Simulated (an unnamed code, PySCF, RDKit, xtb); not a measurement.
# C3H8BZn+: a search for the lowest isomer, part 3 of 3

Task: start from the formula C3H8BZn+ (charge +1), draw up candidate structures, narrow them down in stages, and characterise the one that lies lowest at 298.15 K.

xtb, the unnamed code and PySCF; isolated molecules. Earlier steps stand in the parts before.

## Step 15: Electronic excitations (TD-B3LYP/def2-SVPD)

An in-house driver calls PySCF's response routines at TD-B3LYP/def2-SVPD; it has no typed input.

Output:

```text
coarse grid: 47936 points
cycle   1  E = -1922.7404457330  dE =  7.153e-02  |g| = 6.353e-01  |ddm| = 5.126e+00
cycle   2  E = -1922.6512198826  dE =  8.923e-02  |g| = 9.337e-01  |ddm| = 3.693e+00
cycle   3  E = -1922.8218949212  dE = -1.707e-01  |g| = 7.594e-02  |ddm| = 2.085e+00
cycle   4  E = -1922.8229191851  dE = -1.024e-03  |g| = 4.332e-02  |ddm| = 2.191e-01
cycle   5  E = -1922.8234883016  dE = -5.691e-04  |g| = 6.074e-03  |ddm| = 9.194e-02
cycle   6  E = -1922.8234981778  dE = -9.876e-06  |g| = 2.307e-03  |ddm| = 1.359e-02
final grid: 100848 points
cycle   7  E = -1922.8235397415  dE =  1.225e-06  |g| = 3.234e-03  |ddm| = 1.163e-02
cycle   8  E = -1922.8235367119  dE =  3.030e-06  |g| = 4.579e-03  |ddm| = 1.194e-02
cycle   9  E = -1922.8235423882  dE = -5.676e-06  |g| = 3.848e-04  |ddm| = 7.415e-03
cycle  10  E = -1922.8235424280  dE = -3.984e-08  |g| = 4.163e-05  |ddm| = 8.062e-04
cycle  11  E = -1922.8235424283  dE = -2.933e-10  |g| = 8.066e-06  |ddm| = 7.543e-05
converged SCF energy = -1922.8235424283

Static polarisability (au): isotropic 80.201, principal 56.609 80.732 103.262

Singlet excitations
state   eV       nm        f      main configurations
  1   4.4137    280.9   0.02422   H->L+1 0.96
  2   4.9375    251.1   0.57495   H->L 0.95
  3   5.3042    233.7   0.01187   H-1->L 0.96
  4   5.7262    216.5   0.01561   H-2->L 0.95
  5   5.7716    214.8   0.00055   H-1->L+1 0.92
  6   6.2796    197.4   0.00410   H-3->L 0.86, H-2->L+1 0.12
  7   6.4670    191.7   0.00544   H-2->L+1 0.81, H-3->L 0.09
  8   6.7741    183.0   0.02187   H-3->L+1 0.83, H->L+2 0.08

Triplet excitations (Tamm-Dancoff, eV): 2.7782 3.6911 4.9852
```

The roots found:

```
excited state  energy (eV)  strength
            1        4.414    0.0242
            2        4.938    0.5749
            3        5.304    0.0119
            4        5.726    0.0156
            5        5.772    0.0006
            6        6.280    0.0041
            7        6.467    0.0054
            8        6.774    0.0219
```

## Step 16: NMR shieldings (GIAO PBE0/pcSseg-1)

An in-house driver calls PySCF's response routines at GIAO PBE0/pcSseg-1; it has no typed input.

Output:

```text
coarse grid: 47936 points
cycle   1  E = -1922.3644922537  dE =  8.929e-02  |g| = 9.399e-01  |ddm| = 3.084e+00
cycle   2  E = -1922.2302229771  dE =  1.343e-01  |g| = 1.623e+00  |ddm| = 1.569e+00
cycle   3  E = -1922.4579480533  dE = -2.277e-01  |g| = 8.707e-02  |ddm| = 8.527e-01
cycle   4  E = -1922.4589640108  dE = -1.016e-03  |g| = 4.926e-02  |ddm| = 1.012e-01
cycle   5  E = -1922.4595755097  dE = -6.115e-04  |g| = 1.016e-02  |ddm| = 3.953e-02
cycle   6  E = -1922.4595885980  dE = -1.309e-05  |g| = 2.234e-03  |ddm| = 1.183e-02
cycle   7  E = -1922.4595899885  dE = -1.390e-06  |g| = 8.809e-04  |ddm| = 3.474e-03
final grid: 100848 points
cycle   8  E = -1922.4596345099  dE =  1.256e-07  |g| = 1.216e-03  |ddm| = 2.171e-03
cycle   9  E = -1922.4596341373  dE =  3.726e-07  |g| = 1.761e-03  |ddm| = 2.938e-03
cycle  10  E = -1922.4596348486  dE = -7.113e-07  |g| = 6.277e-05  |ddm| = 1.780e-03
cycle  11  E = -1922.4596348496  dE = -9.431e-10  |g| = 1.921e-05  |ddm| = 7.226e-05
converged SCF energy = -1922.4596348496

GIAO shielding tensors (ppm)
atom      isotropic    diamagn.    paramagn.     s11        s22        s33       span
  0 C      157.244     255.319     -98.075    131.650    159.095    180.985     49.335
  1 C      148.813     256.170    -107.358    126.551    153.453    166.434     39.883
  2 C      159.117     250.187     -91.070    124.682    169.851    182.818     58.135
  3 B      -15.814     196.628    -212.443    -85.620     -4.752     42.929    128.549
  4 Zn    2396.991    2523.555    -126.564   2344.780   2397.889   2448.304    103.524
  5 H       28.562      26.276       2.287     24.626     27.078     33.982      9.356
  6 H       28.864      28.270       0.593     25.794     27.229     33.569      7.775
  7 H       28.744      28.675       0.069     25.331     27.447     33.453      8.122
  8 H       28.445      27.828       0.616     24.061     27.640     33.633      9.572
  9 H       28.973      28.438       0.535     24.343     27.925     34.652     10.308
 10 H       29.751      30.480      -0.729     26.645     27.813     34.795      8.150
 11 H       30.399      31.311      -0.912     26.754     30.057     34.385      7.631
 12 H       28.829      26.696       2.133     23.546     26.112     36.829     13.283
```

Isotropic shieldings (absolute, not shifts):

```
atoms  shielding (ppm)
   C1            157.2
   C2            148.8
   C3            159.1
   B4            -15.8
  Zn5           2397.0
   H6            28.56
   H7            28.86
   H8            28.74
   H9            28.44
  H10            28.97
  H11            29.75
  H12            30.40
  H13            28.83
```

## Step 17: One electron fewer at the same geometry (PBE0/def2-SVPD)

input.yaml reads:

```yaml
crystal:
  periodic: [false, false, false]
  atoms:
    - {symbol: C, position_ang: [-1.870678, -1.941035, 0.040886]}
    - {symbol: C, position_ang: [0.711841, -1.553925, 1.208031]}
    - {symbol: C, position_ang: [1.943332, -0.656646, 1.112826]}
    - {symbol: B, position_ang: [-0.546709, -1.262415, 0.378740]}
    - {symbol: Zn, position_ang: [-0.176464, 0.725029, -0.485059]}
    - {symbol: H, position_ang: [-1.984135, -2.890860, 0.592687]}
    - {symbol: H, position_ang: [-1.906708, -2.166776, -1.042102]}
    - {symbol: H, position_ang: [-2.747240, -1.301776, 0.241098]}
    - {symbol: H, position_ang: [0.958784, -2.617128, 0.998434]}
    - {symbol: H, position_ang: [0.307446, -1.578912, 2.247140]}
    - {symbol: H, position_ang: [2.372931, -0.675833, 0.097690]}
    - {symbol: H, position_ang: [1.690601, 0.388495, 1.372295]}
    - {symbol: H, position_ang: [2.737645, -0.968000, 1.806373]}
basis:
  gaussian:
    orbitals: def2-SVPD
hamiltonian:
  xc: pbe0
magnetization:
  spin_polarized: true
  initial_magnetization: 1
total_charge: 2
```

Command:

```
dft run input.yaml --threads 2 --pin off --max-ram 4350MiB --events-out events.jsonl --progress --plain --runs-dir runs
```

Output, cut to the lines that bear on the results:

```text
Warning: RAYON_NUM_THREADS=2 ignored (pool sized by the plan → 2); use --threads N
Functional definition: PBE0
  name "PBE0"
[...]
1609 factors; their error is unknown
[...]
mean field -52294.93180231 eV, -1921.8032969571 hartree, gradient 5.6e-5 eV, S^2 0.752515; 2 other end points of the search recorded, 0 dependent functions left out
reference -52294.93185475 eV, -1921.8032988842 hartree; 30, 29 occupied and 148, 149 virtual orbitals, 1609 factors
Total energy: -52294.93185475 eV, -1921.8032988842 hartree
```

It took 15 s on 2 threads of Arm Neoverse V1, shared host; peak memory 0.64 GiB.

Difference from the parent: 14.41 eV.

## Step 18: One electron more at the same geometry (PBE0/def2-SVPD)

input.yaml reads:

```yaml
basis:
  gaussian:
    orbitals: def2-SVPD
crystal:
  periodic: [false, false, false]
  atoms:
    - symbol: C
      position_ang: [-1.870678, -1.941035, 0.040886]
    - symbol: C
      position_ang: [0.711841, -1.553925, 1.208031]
    - symbol: C
      position_ang: [1.943332, -0.656646, 1.112826]
    - symbol: B
      position_ang: [-0.546709, -1.262415, 0.378740]
    - symbol: Zn
      position_ang: [-0.176464, 0.725029, -0.485059]
    - symbol: H
      position_ang: [-1.984135, -2.890860, 0.592687]
    - symbol: H
      position_ang: [-1.906708, -2.166776, -1.042102]
    - symbol: H
      position_ang: [-2.747240, -1.301776, 0.241098]
    - symbol: H
      position_ang: [0.958784, -2.617128, 0.998434]
    - symbol: H
      position_ang: [0.307446, -1.578912, 2.247140]
    - symbol: H
      position_ang: [2.372931, -0.675833, 0.097690]
    - symbol: H
      position_ang: [1.690601, 0.388495, 1.372295]
    - symbol: H
      position_ang: [2.737645, -0.968000, 1.806373]
magnetization:
  spin_polarized: true
  initial_magnetization: 1
hamiltonian:
  xc: pbe0
scf:
  lower_state_search: "off"
```

Command:

```
dft run input.yaml --threads 2 --pin off --max-ram 4350MiB --events-out events.jsonl --progress --plain --runs-dir runs
```

Output, cut to the lines that bear on the results:

```text
Warning: RAYON_NUM_THREADS=2 ignored (pool sized by the plan → 2); use --threads N
Functional definition: PBE0
  name "PBE0"
[...]
1609 factors; their error is unknown
[...]
mean field -52314.95694608 eV, -1922.5392074169 hartree, gradient 1.5e-6 eV, S^2 0.757979; 0 other end points of the search recorded, 0 dependent functions left out
reference -52314.95699118 eV, -1922.5392090744 hartree; 31, 30 occupied and 147, 148 virtual orbitals, 1609 factors
Total energy: -52314.95699118 eV, -1922.5392090744 hartree
Checks for a lower state left out: stability, starts, cluster_reference, orbital_swaps, neighbouring_geometries, increment
```

Run time: 13 s. Hardware: 2 threads of Arm Neoverse V1, shared host; peak memory 0.64 GiB.

Parent less the species with the added electron: 5.61 eV.

## Step 19: The triplet at the same geometry (PBE0/def2-SVPD)

input.yaml reads:

```yaml
crystal:
  periodic: [false, false, false]
  atoms:
    - {symbol: C, position_ang: [-1.870678, -1.941035, 0.040886]}
    - {symbol: C, position_ang: [0.711841, -1.553925, 1.208031]}
    - {symbol: C, position_ang: [1.943332, -0.656646, 1.112826]}
    - {symbol: B, position_ang: [-0.546709, -1.262415, 0.378740]}
    - {symbol: Zn, position_ang: [-0.176464, 0.725029, -0.485059]}
    - {symbol: H, position_ang: [-1.984135, -2.890860, 0.592687]}
    - {symbol: H, position_ang: [-1.906708, -2.166776, -1.042102]}
    - {symbol: H, position_ang: [-2.747240, -1.301776, 0.241098]}
    - {symbol: H, position_ang: [0.958784, -2.617128, 0.998434]}
    - {symbol: H, position_ang: [0.307446, -1.578912, 2.247140]}
    - {symbol: H, position_ang: [2.372931, -0.675833, 0.097690]}
    - {symbol: H, position_ang: [1.690601, 0.388495, 1.372295]}
    - {symbol: H, position_ang: [2.737645, -0.968000, 1.806373]}
basis:
  gaussian:
    orbitals: def2-SVPD
total_charge: 1
magnetization:
  spin_polarized: true
  initial_magnetization: 2
hamiltonian:
  xc: {name: PBE0}
```

Command:

```
dft run input.yaml --threads 2 --pin off --max-ram 4350MiB --events-out events.jsonl --progress --plain --runs-dir runs
```

Output, cut to the lines that bear on the results:

```text
Warning: RAYON_NUM_THREADS=2 ignored (pool sized by the plan → 2); use --threads N
Functional definition: PBE0
  name "PBE0"
[...]
1609 factors; their error is unknown
[...]
mean field -52306.66472068 eV, -1922.2344737543 hartree, gradient 2.5e-5 eV, S^2 2.003181; 2 other end points of the search recorded, 0 dependent functions left out
reference -52306.66476597 eV, -1922.2344754185 hartree; 31, 29 occupied and 147, 149 virtual orbitals, 1609 factors
Total energy: -52306.66476597 eV, -1922.2344754185 hartree
```

Run time: 15 s. Hardware: 2 threads of Arm Neoverse V1, shared host; peak memory 0.65 GiB.

It lies 2.68 eV above the singlet.

## Step 20: Outcome

What follows sums up all 3 parts.

| quantity | value |
| --- | --- |
| lowest structure found | [CH3][CH2][B]([CH3])[Zn] ‡, singlet, C1 |
| next finalist | [CH3][CH2][B]([CH3])[Zn] ‡, singlet, 0.4 kcal/mol higher in G |
| share at equilibrium, among the finalists | 65.7 % |
| funnel | 142 starts, 80 minima at GFN2-xTB, 19 screening runs, 5 relaxed, 3 ranked |
| harmonic wavenumbers, lowest and highest (r2SCAN-D4/def2-SVP) | 30 and 3150 cm⁻¹ |
| rotational constants, same geometry | 0.1078, 0.08807, 0.0499 cm⁻¹ |
| HOMO energy (PBE0/def2-SVPD) | -12.37 eV |
| LUMO energy (PBE0/def2-SVPD) | -7.38 eV |
| HOMO–LUMO gap (PBE0/def2-SVPD) | 4.99 eV |
| lowest excitation (TD-B3LYP/def2-SVPD) | 4.41 eV (f = 0.024) |
| strongest of the states computed, same level | 4.94 eV (f = 0.575) |
| lowest triplet excitation, same level, Tamm-Dancoff | 2.78 eV |
| vertical ionisation energy | 14.41 eV |
| vertical recombination energy (electron added) | 5.61 eV |
| vertical triplet less singlet | +2.68 eV |

What this shows: The search ends on `[CH3][CH2][B]([CH3])[Zn]` ‡. The next finalist is drawn with the same bonds. At 0.4 kcal/mol the two aren't resolved. GFN2-xTB, r2SCAN-D4/def2-SVP, r2SCAN-D4/def2-SVP, relaxed, HF/def2-SVP and MP2/def2-SVP already put its bonding pattern lowest among the structures in one piece; HF/STO-3G favours the singlet [CH3][B]([CH3])[CH2][Zn] ‡. 20 minima inside the window were never screened. The search is not exhaustive (a finite list of starts, one conformer a finalist), so a lower isomer can't be ruled out. Patterns outside the rules of the enumeration were met only by chance.

‡ marks the bonded skeleton alone, with all bonds drawn single: no Lewis structure was assigned that passes a check against the bond lengths.
